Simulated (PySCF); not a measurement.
# C₅H₆O₂: NMR shifts, electronic excitations and K edges in gas and solvents

Aim: compute the NMR shifts, electronic excitations and K edges of C₅H₆O₂ (`COc1ccoc1`), and see what a dielectric continuum does where one was used.

Programs: PySCF 2.14.0, with density-fitted response routines of our own. Each step states its level of theory. These are calculated values for one molecule, in the gas phase or a continuum, unless marked as measured. Atoms are numbered from 0 throughout.

## 1. The starting structure

13 atoms, charge 0, multiplicity 1; geometry from: GFN2-xTB. The atoms were then displaced at random by about 0.01 Å, so the start is not that level's minimum.

Bonds of the start (Å): C0–O1 1.40, O1–C2 1.34, C2–C3 1.47, C3–C4 1.34, C4–O5 1.33, O5–C6 1.34, C6–C2 1.38, C0–H7 1.07, C0–H8 1.10, C0–H9 1.12, C3–H10 1.06, C4–H11 1.08, C6–H12 1.08.

## 2. Relaxing the molecule at PBE0-D3(BJ)/def2-SVP

Job settings and geometry (Å):

```
{"job": {"xc": "PBE0", "basis": "def2-SVP", "d3": "d3bj", "grid": 1, "shake": 0.01, "kind": "geom"}, "charge": 0, "multiplicity": 1}
C     -2.181100    -0.033870     0.003090
O     -1.119210     0.820430    -0.322570
C      0.094430     0.286510    -0.128150
C      1.362440     1.000780    -0.342750
C      2.320540     0.120460    -0.036060
O      1.821460    -1.047220     0.365250
C      0.486250    -0.958650     0.311100
H     -2.189870    -0.906440    -0.624350
H     -2.181270    -0.292850     1.073810
H     -3.101000     0.572480    -0.191470
H      1.408870     2.004360    -0.673100
H      3.396000     0.229900    -0.032440
H     -0.111720    -1.812770     0.587310
```

Run with:

```console
> OMP_NUM_THREADS=1 python probes_run.py task.json out
```

The driver reads the jobs from task.json and runs them one after another.

The log of the run:

```text
step   0  E = -343.90516601  max force = 0.049037
step   1  E = -343.90806029  max force = 0.013744
step   2  E = -343.90888913  max force = 0.008477
step   3  E = -343.91025554  max force = 0.002285
step   4  E = -343.91014723  max force = 0.006884
step   5  E = -343.91036267  max force = 0.001252
step   6  E = -343.91036256  max force = 0.001614
step   7  E = -343.91038271  max force = 0.000382
step   8  E = -343.91038897  max force = 0.000451
step   9  E = -343.91039579  max force = 0.000163
optimisation converged
```

Wall time 55 s (1 thread of Intel Xeon Platinum 8488C, shared host); peak memory 0.5 GiB.

Step by step: (the energy doesn't fall at every step)

| step | energy from step 0 (eV) | largest force component (eV/Å) |
| --- | --- | --- |
| 0 | 0.0000 | 2.5216 |
| 1 | -0.0788 | 0.7067 |
| 2 | -0.1013 | 0.4359 |
| 3 | -0.1385 | 0.1175 |
| 4 | -0.1355 | 0.3540 |
| 5 | -0.1414 | 0.0644 |
| 6 | -0.1414 | 0.0830 |
| 7 | -0.1420 | 0.0196 |
| 8 | -0.1421 | 0.0232 |
| 9 | -0.1423 | 0.0084 |

Distances of close pairs at the start and the end, largest changes first:

| bond | before (Å) | after (Å) | change (Å) |
| --- | --- | --- | --- |
| C2–C3 | 1.471 | 1.431 | -0.040 |
| C0–H7 | 1.075 | 1.106 | +0.031 |
| C3–H10 | 1.058 | 1.087 | +0.029 |
| C3–C4 | 1.337 | 1.362 | +0.025 |
| C0–H9 | 1.119 | 1.097 | -0.022 |
| O5–C6 | 1.339 | 1.357 | +0.018 |
| C4–O5 | 1.332 | 1.342 | +0.010 |
| C6–H12 | 1.079 | 1.085 | +0.006 |

The next job starts from the end point, and lists it.

| at the end point | value |
| --- | --- |
| point group (found at 0.08 Å tolerance) | Cs |
| rotational constants (GHz, main isotopes) | 7.628, 2.051, 1.633 |
| dipole moment (D) | 1.02 |

## 3. Shielding tensors: PBE0/pcSseg-1 in chloroform

Job settings and geometry (Å):

```
{"job": {"kind": "nmr", "xc": "PBE0", "basis": "pcSseg-1", "solvent": "chloroform", "pop": true}, "charge": 0, "multiplicity": 1}
C     -2.088299     0.076021     0.593719
O     -1.084012     0.882696     0.044166
C      0.109577     0.293988    -0.115515
C      1.247049     0.958628    -0.674984
C      2.245331     0.032400    -0.664248
O      1.818016    -1.131289    -0.149973
C      0.512100    -0.981656     0.188430
H     -2.282734    -0.810622    -0.037423
H     -1.818497    -0.267869     1.609078
H     -3.001095     0.682241     0.650843
H      1.288626     1.984759    -1.030701
H      3.284282     0.065579    -0.982827
H      0.019019    -1.845868     0.620900
```

With the program's defaults for keys left out, this is: GIAO PBE0/pcSseg-1 NMR shielding, non-relativistic, IEF-PCM chloroform.

The log of the run:

```text
coarse grid: 11328 points
cycle   1  E = -344.0002476884  dE =  1.340e+00  |g| = 5.518e-01  |ddm| = 3.334e+00
cycle   2  E = -343.9660772753  dE =  3.417e-02  |g| = 7.233e-01  |ddm| = 9.179e-01
cycle   3  E = -344.0547604586  dE = -8.868e-02  |g| = 8.777e-02  |ddm| = 5.357e-01
cycle   4  E = -344.0560491536  dE = -1.289e-03  |g| = 3.178e-02  |ddm| = 6.932e-02
cycle   5  E = -344.0562660839  dE = -2.169e-04  |g| = 9.130e-03  |ddm| = 2.759e-02
cycle   6  E = -344.0562820390  dE = -1.596e-05  |g| = 4.093e-03  |ddm| = 9.176e-03
cycle   7  E = -344.0562856178  dE = -3.579e-06  |g| = 9.356e-04  |ddm| = 3.379e-03
final grid: 110688 points
cycle   8  E = -344.1185990323  dE = -1.793e-05  |g| = 1.337e-02  |ddm| = 2.478e-02
cycle   9  E = -344.1185578557  dE =  4.118e-05  |g| = 2.047e-02  |ddm| = 1.855e-02
cycle  10  E = -344.1186303600  dE = -7.250e-05  |g| = 1.381e-03  |ddm| = 1.169e-02
cycle  11  E = -344.1186307607  dE = -4.007e-07  |g| = 2.852e-04  |ddm| = 1.020e-03
cycle  12  E = -344.1186307734  dE = -1.270e-08  |g| = 1.452e-04  |ddm| = 3.409e-04
cycle  13  E = -344.1186307779  dE = -4.504e-09  |g| = 2.498e-05  |ddm| = 1.345e-04
cycle  14  E = -344.1186307780  dE = -1.072e-10  |g| = 1.201e-05  |ddm| = 2.641e-05
converged SCF energy = -344.1186307780

GIAO shielding tensors (ppm)
atom      isotropic    diamagn.    paramagn.     s11        s22        s33       span
  0 C      127.491     246.017    -118.526     98.796    101.682    181.995     83.199
  1 O      263.086     397.262    -134.176    175.205    286.828    327.225    152.019
  2 C       27.661     252.314    -224.654    -32.213     21.624     93.570    125.784
  3 C       75.640     253.051    -177.411     -1.634     74.787    153.766    155.400
  4 C       37.877     252.655    -214.778    -37.748     40.952    110.426    148.174
  5 O       65.289     397.283    -331.994    -71.698     -4.145    271.710    343.408
  6 C       60.253     257.446    -197.192      6.507     55.046    119.207    112.701
  7 H       27.759      29.465      -1.706     24.773     25.312     33.193      8.420
  8 H       27.736      29.417      -1.681     24.739     25.265     33.205      8.465
  9 H       27.158      27.778      -0.620     22.939     25.417     33.118     10.179
 10 H       24.755      30.422      -5.667     22.521     25.490     26.253      3.732
 11 H       23.902      28.574      -4.672     20.838     24.754     26.115      5.278
 12 H       24.132      31.884      -7.752     20.857     24.611     26.928      6.071
```

It took 15 s on 1 thread of Intel Xeon Platinum 8488C, shared host; peak memory 0.79 GiB.

Shifts follow as δ = σ(reference) − σ, with reference shieldings (ppm) from runs at the same level and on the same kind of geometry: ¹H TMS 31.25, ¹³C TMS 185.2, ¹⁷O H2O 341.0. The references are single molecules in the same continuum, so shifts against H2O, NH3, PH3, H3PO4 or CFCl3 are not on the usual liquid scales and can be off by tens of ppm. Atoms listed in one row are averaged.

| atoms | environment | σ (ppm) | δ (ppm) |
| --- | --- | --- | --- |
| C2 | aromatic carbon bearing oxygen | 27.7 | 157.5 |
| C4 | aromatic CH next to the ring oxygen | 37.9 | 147.3 |
| C6 | aromatic CH next to the ring oxygen | 60.3 | 124.9 |
| C3 | aromatic CH | 75.6 | 109.5 |
| C0 | methyl carbon bonded to O | 127.5 | 57.7 |
| H11 | hydrogen on an aromatic CH next to the ring oxygen | 23.90 | 7.34 |
| H12 | hydrogen on an aromatic CH next to the ring oxygen | 24.13 | 7.12 |
| H10 | hydrogen on an aromatic CH | 24.75 | 6.49 |
| H7, H8, H9 | hydrogen on a methyl carbon bonded to O | 27.55 | 3.70 |
| O5 | aromatic ring oxygen | 65.3 | 275.7 |
| O1 | ether oxygen | 263.1 | 77.9 |

The run also stored atomic charges by several schemes (e):

| atoms | Mulliken | IAO | Hirshfeld | ESP fit |
| --- | --- | --- | --- | --- |
| C0 | -0.06 | -0.20 | -0.03 | -0.10 |
| O1 | -0.48 | -0.33 | -0.12 | -0.32 |
| C2 | 0.13 | 0.14 | 0.03 | 0.38 |
| C3 | -0.21 | -0.25 | -0.11 | -0.50 |
| C4 | 0.17 | 0.01 | 0.01 | 0.03 |
| O5 | -0.38 | -0.24 | -0.08 | -0.17 |
| C6 | 0.08 | -0.10 | -0.04 | -0.24 |

Mayer bond orders: C0–O1 0.91, O1–C2 1.04, C2–C3 1.26, C3–C4 1.60, C4–O5 1.09, O5–C6 1.02, C6–C2 1.52.

Ring of atoms C2, C3, C4, O5, C6: NICS(0) -13.1, NICS(1) -9.9, NICS(1)zz -24.6 ppm (means of both faces).

## 4. Nuclear shieldings: PBE0/pcSseg-1 in dimethylsulfoxide

Settings changed since step 3:

```diff
@@ -1,2 +1,2 @@
-{"job": {"kind": "nmr", "xc": "PBE0", "basis": "pcSseg-1", "solvent": "chloroform", "pop": true}, "charge": 0, "multiplicity": 1}
+{"job": {"kind": "nmr", "xc": "PBE0", "basis": "pcSseg-1", "solvent": "dimethylsulfoxide", "pop": false}, "charge": 0, "multiplicity": 1}
 C     -2.088299     0.076021     0.593719
```

With the program's defaults for keys left out, this is: GIAO PBE0/pcSseg-1 NMR shielding, non-relativistic, IEF-PCM dimethylsulfoxide.

The log of the run:

```text
coarse grid: 11328 points
cycle   1  E = -344.0034337986  dE =  1.337e+00  |g| = 5.486e-01  |ddm| = 3.334e+00
cycle   2  E = -343.9711296045  dE =  3.230e-02  |g| = 7.135e-01  |ddm| = 8.951e-01
cycle   3  E = -344.0569611760  dE = -8.583e-02  |g| = 8.696e-02  |ddm| = 5.192e-01
cycle   4  E = -344.0582247383  dE = -1.264e-03  |g| = 3.143e-02  |ddm| = 6.790e-02
cycle   5  E = -344.0584365431  dE = -2.118e-04  |g| = 9.050e-03  |ddm| = 2.697e-02
cycle   6  E = -344.0584522594  dE = -1.572e-05  |g| = 3.911e-03  |ddm| = 8.829e-03
cycle   7  E = -344.0584554526  dE = -3.193e-06  |g| = 8.698e-04  |ddm| = 3.138e-03
final grid: 110688 points
cycle   8  E = -344.1207501545  dE = -1.790e-05  |g| = 1.341e-02  |ddm| = 2.487e-02
cycle   9  E = -344.1207092997  dE =  4.085e-05  |g| = 2.046e-02  |ddm| = 1.847e-02
cycle  10  E = -344.1207816779  dE = -7.238e-05  |g| = 1.350e-03  |ddm| = 1.156e-02
cycle  11  E = -344.1207820600  dE = -3.822e-07  |g| = 2.669e-04  |ddm| = 9.768e-04
cycle  12  E = -344.1207820708  dE = -1.080e-08  |g| = 1.393e-04  |ddm| = 3.124e-04
cycle  13  E = -344.1207820749  dE = -4.067e-09  |g| = 2.335e-05  |ddm| = 1.256e-04
cycle  14  E = -344.1207820750  dE = -9.277e-11  |g| = 1.108e-05  |ddm| = 2.436e-05
converged SCF energy = -344.1207820750

GIAO shielding tensors (ppm)
atom      isotropic    diamagn.    paramagn.     s11        s22        s33       span
  0 C      127.328     246.052    -118.724     98.509    101.325    182.150     83.642
  1 O      263.959     397.634    -133.674    176.693    287.416    327.769    151.077
  2 C       27.813     252.293    -224.480    -32.116     22.042     93.514    125.630
  3 C       75.808     252.993    -177.186     -1.482     74.884    154.021    155.503
  4 C       37.490     252.568    -215.078    -37.991     40.007    110.455    148.447
  5 O       65.808     397.550    -331.742    -70.773     -4.205    272.403    343.176
  6 C       59.679     257.465    -197.786      6.279     53.612    119.146    112.867
  7 H       27.692      29.390      -1.698     24.673     25.241     33.161      8.488
  8 H       27.668      29.340      -1.672     24.640     25.194     33.171      8.531
  9 H       27.120      27.733      -0.613     22.898     25.362     33.100     10.201
 10 H       24.689      30.363      -5.675     22.440     25.416     26.210      3.770
 11 H       23.817      28.480      -4.662     20.710     24.661     26.081      5.371
 12 H       24.020      31.752      -7.732     20.699     24.559     26.803      6.105
```

It took 13 s on 1 thread of Intel Xeon Platinum 8488C, shared host; peak memory 0.8 GiB.

Key values: δ C2 157.7, C4 148.0, C6 125.8, C3 109.7, H11 7.42, H12 7.22 ppm.

## 5. Nuclear shieldings: PBE0/pcSseg-1 in tetrahydrofuran

Settings changed since step 4:

```diff
@@ -1,2 +1,2 @@
-{"job": {"kind": "nmr", "xc": "PBE0", "basis": "pcSseg-1", "solvent": "dimethylsulfoxide", "pop": false}, "charge": 0, "multiplicity": 1}
+{"job": {"kind": "nmr", "xc": "PBE0", "basis": "pcSseg-1", "solvent": "tetrahydrofuran", "pop": false}, "charge": 0, "multiplicity": 1}
 C     -2.088299     0.076021     0.593719
```

Method: GIAO PBE0/pcSseg-1 NMR shielding, non-relativistic, IEF-PCM tetrahydrofuran.

The log of the run:

```text
coarse grid: 11328 points
cycle   1  E = -344.0014685219  dE =  1.339e+00  |g| = 5.505e-01  |ddm| = 3.334e+00
cycle   2  E = -343.9680355047  dE =  3.343e-02  |g| = 7.195e-01  |ddm| = 9.085e-01
cycle   3  E = -344.0555895977  dE = -8.755e-02  |g| = 8.744e-02  |ddm| = 5.290e-01
cycle   4  E = -344.0568678869  dE = -1.278e-03  |g| = 3.165e-02  |ddm| = 6.875e-02
cycle   5  E = -344.0570828791  dE = -2.150e-04  |g| = 9.118e-03  |ddm| = 2.738e-02
cycle   6  E = -344.0570988219  dE = -1.594e-05  |g| = 4.026e-03  |ddm| = 9.059e-03
cycle   7  E = -344.0571022517  dE = -3.430e-06  |g| = 9.107e-04  |ddm| = 3.286e-03
final grid: 110688 points
cycle   8  E = -344.1194086723  dE = -1.791e-05  |g| = 1.339e-02  |ddm| = 2.481e-02
cycle   9  E = -344.1193675887  dE =  4.108e-05  |g| = 2.047e-02  |ddm| = 1.852e-02
cycle  10  E = -344.1194400828  dE = -7.249e-05  |g| = 1.369e-03  |ddm| = 1.164e-02
cycle  11  E = -344.1194404765  dE = -3.937e-07  |g| = 2.780e-04  |ddm| = 1.003e-03
cycle  12  E = -344.1194404884  dE = -1.194e-08  |g| = 1.428e-04  |ddm| = 3.296e-04
cycle  13  E = -344.1194404928  dE = -4.327e-09  |g| = 2.432e-05  |ddm| = 1.309e-04
cycle  14  E = -344.1194404929  dE = -1.044e-10  |g| = 1.163e-05  |ddm| = 2.557e-05
converged SCF energy = -344.1194404929

GIAO shielding tensors (ppm)
atom      isotropic    diamagn.    paramagn.     s11        s22        s33       span
  0 C      127.432     246.031    -118.600     98.690    101.550    182.055     83.364
  1 O      263.403     397.401    -133.998    175.740    287.033    327.436    151.696
  2 C       27.710     252.304    -224.594    -32.186     21.770     93.548    125.734
  3 C       75.697     253.029    -177.332     -1.587     74.816    153.863    155.450
  4 C       37.734     252.625    -214.891    -37.838     40.601    110.438    148.276
  5 O       65.520     397.386    -331.865    -71.295     -4.121    271.978    343.273
  6 C       60.048     257.455    -197.407      6.433     54.526    119.185    112.753
  7 H       27.734      29.437      -1.703     24.736     25.286     33.182      8.445
  8 H       27.711      29.389      -1.678     24.703     25.239     33.193      8.490
  9 H       27.143      27.760      -0.617     22.922     25.395     33.111     10.188
 10 H       24.729      30.399      -5.670     22.490     25.462     26.236      3.746
 11 H       23.870      28.539      -4.668     20.790     24.719     26.103      5.313
 12 H       24.091      31.836      -7.745     20.799     24.592     26.882      6.083
```

Run time: 13 s. Hardware: 1 thread of Intel Xeon Platinum 8488C, shared host; peak memory 0.84 GiB.

This run: δ C2 157.6, C4 147.5, C6 125.2, C3 109.6, H11 7.37, H12 7.15 ppm.

## 6. Nuclear shieldings: WP04/pcSseg-1 in chloroform

Settings changed since step 5:

```diff
@@ -1,2 +1,2 @@
-{"job": {"kind": "nmr", "xc": "PBE0", "basis": "pcSseg-1", "solvent": "tetrahydrofuran", "pop": false}, "charge": 0, "multiplicity": 1}
+{"job": {"kind": "nmr", "xc": "WP04", "basis": "pcSseg-1", "solvent": "chloroform", "pop": false}, "charge": 0, "multiplicity": 1}
 C     -2.088299     0.076021     0.593719
```

Level: GIAO WP04/pcSseg-1 NMR shielding, non-relativistic, IEF-PCM chloroform.

The log of the run:

```text
coarse grid: 11328 points
cycle   1  E = -351.9363097135  dE =  1.214e+00  |g| = 9.484e-01  |ddm| = 3.393e+00
cycle   2  E = -351.7145848501  dE =  2.217e-01  |g| = 1.455e+00  |ddm| = 1.684e+00
cycle   3  E = -352.0850286280  dE = -3.704e-01  |g| = 2.123e-01  |ddm| = 1.132e+00
cycle   4  E = -352.0936201533  dE = -8.592e-03  |g| = 6.405e-02  |ddm| = 1.706e-01
cycle   5  E = -352.0943515286  dE = -7.314e-04  |g| = 3.254e-02  |ddm| = 6.645e-02
cycle   6  E = -352.0945910767  dE = -2.395e-04  |g| = 7.293e-03  |ddm| = 2.809e-02
cycle   7  E = -352.0946000658  dE = -8.989e-06  |g| = 3.157e-03  |ddm| = 6.599e-03
final grid: 110688 points
cycle   8  E = -352.1860884677  dE = -4.364e-05  |g| = 1.256e-02  |ddm| = 3.043e-02
cycle   9  E = -352.1860287432  dE =  5.972e-05  |g| = 2.180e-02  |ddm| = 1.996e-02
cycle  10  E = -352.1861179438  dE = -8.920e-05  |g| = 1.845e-03  |ddm| = 1.372e-02
cycle  11  E = -352.1861187314  dE = -7.877e-07  |g| = 3.062e-04  |ddm| = 1.534e-03
cycle  12  E = -352.1861187428  dE = -1.135e-08  |g| = 2.148e-04  |ddm| = 3.872e-04
cycle  13  E = -352.1861187535  dE = -1.071e-08  |g| = 3.674e-05  |ddm| = 1.689e-04
cycle  14  E = -352.1861187537  dE = -2.140e-10  |g| = 1.867e-05  |ddm| = 3.534e-05
converged SCF energy = -352.1861187537

GIAO shielding tensors (ppm)
atom      isotropic    diamagn.    paramagn.     s11        s22        s33       span
  0 C      113.786     245.806    -132.020     85.759     88.305    167.295     81.536
  1 O      245.266     399.882    -154.616    166.235    267.995    301.568    135.333
  2 C       14.629     254.022    -239.393    -45.306      6.676     82.517    127.822
  3 C       62.032     253.679    -191.647    -15.876     59.473    142.501    158.377
  4 C       25.446     252.829    -227.383    -50.863     28.642     98.557    149.420
  5 O       60.172     399.005    -338.833    -65.830     -9.052    255.398    321.228
  6 C       45.382     258.611    -213.229     -9.768     39.958    105.956    115.725
  7 H       28.105      30.077      -1.971     25.165     25.931     33.220      8.055
  8 H       28.085      30.006      -1.920     25.138     25.889     33.228      8.089
  9 H       27.680      27.689      -0.009     23.774     26.007     33.258      9.484
 10 H       25.272      31.091      -5.818     23.152     25.755     26.910      3.758
 11 H       24.419      28.888      -4.468     21.559     25.391     26.307      4.748
 12 H       24.644      32.922      -8.278     21.481     24.837     27.615      6.134
```

It took 14 s on 1 thread of Intel Xeon Platinum 8488C, shared host; peak memory 0.84 GiB.

Key values: δ C2 158.5, C4 147.7, C6 127.7, C3 111.1, H11 7.13, H12 6.90 ppm.

## 7. NMR shieldings: wB97X-D/pcSseg-1 in chloroform

Settings changed since step 6:

```diff
@@ -1,2 +1,2 @@
-{"job": {"kind": "nmr", "xc": "WP04", "basis": "pcSseg-1", "solvent": "chloroform", "pop": false}, "charge": 0, "multiplicity": 1}
+{"job": {"kind": "nmr", "xc": "wB97X-D", "basis": "pcSseg-1", "solvent": "chloroform", "pop": false}, "charge": 0, "multiplicity": 1}
 C     -2.088299     0.076021     0.593719
```

Level: GIAO wB97X-D/pcSseg-1 NMR shielding, non-relativistic, IEF-PCM chloroform.

The log of the run:

```text
coarse grid: 11328 points
cycle   1  E = -344.2545875554  dE =  1.583e+00  |g| = 6.235e-01  |ddm| = 3.299e+00
cycle   2  E = -344.2564291413  dE = -1.842e-03  |g| = 6.686e-01  |ddm| = 7.645e-01
cycle   3  E = -344.3273795958  dE = -7.095e-02  |g| = 6.195e-02  |ddm| = 3.820e-01
cycle   4  E = -344.3280552265  dE = -6.756e-04  |g| = 2.548e-02  |ddm| = 5.746e-02
cycle   5  E = -344.3281913500  dE = -1.361e-04  |g| = 8.493e-03  |ddm| = 2.477e-02
cycle   6  E = -344.3282064493  dE = -1.510e-05  |g| = 2.768e-03  |ddm| = 8.248e-03
cycle   7  E = -344.3282079679  dE = -1.519e-06  |g| = 5.438e-04  |ddm| = 2.302e-03
final grid: 110688 points
cycle   8  E = -344.3904491742  dE = -1.619e-04  |g| = 4.588e-03  |ddm| = 3.941e-02
cycle   9  E = -344.3904517729  dE = -2.599e-06  |g| = 3.775e-03  |ddm| = 6.763e-03
cycle  10  E = -344.3904542553  dE = -2.482e-06  |g| = 7.831e-04  |ddm| = 2.612e-03
cycle  11  E = -344.3904543677  dE = -1.124e-07  |g| = 3.234e-04  |ddm| = 8.788e-04
cycle  12  E = -344.3904543912  dE = -2.353e-08  |g| = 5.516e-05  |ddm| = 3.638e-04
cycle  13  E = -344.3904543922  dE = -9.904e-10  |g| = 2.072e-05  |ddm| = 1.024e-04
converged SCF energy = -344.3904543922

GIAO shielding tensors (ppm)
atom      isotropic    diamagn.    paramagn.     s11        s22        s33       span
  0 C      127.247     245.749    -118.502     98.995    101.575    181.171     82.176
  1 O      268.589     398.051    -129.462    185.101    291.547    329.119    144.017
  2 C       26.457     252.647    -226.190    -36.492     21.680     94.183    130.675
  3 C       74.739     253.735    -178.996     -4.376     74.889    153.705    158.081
  4 C       36.121     252.881    -216.760    -42.216     40.119    110.462    152.678
  5 O       69.839     398.101    -328.262    -65.274      0.339    274.452    339.726
  6 C       59.153     257.830    -198.676      4.075     54.952    118.433    114.358
  7 H       27.883      29.676      -1.793     24.882     25.454     33.312      8.430
  8 H       27.860      29.622      -1.762     24.850     25.404     33.326      8.476
  9 H       27.283      27.815      -0.532     23.045     25.551     33.251     10.206
 10 H       24.852      30.381      -5.529     22.609     25.603     26.345      3.736
 11 H       23.997      28.609      -4.612     20.936     24.906     26.150      5.214
 12 H       24.237      32.048      -7.811     20.945     24.703     27.063      6.118
```

Run time: 17 s. Hardware: 1 thread of Intel Xeon Platinum 8488C, shared host; peak memory 0.86 GiB.

In short: δ C2 158.8, C4 149.2, C6 126.1, C3 110.5, H11 7.36, H12 7.12 ppm.

(Part 1 of 2 ends here.)
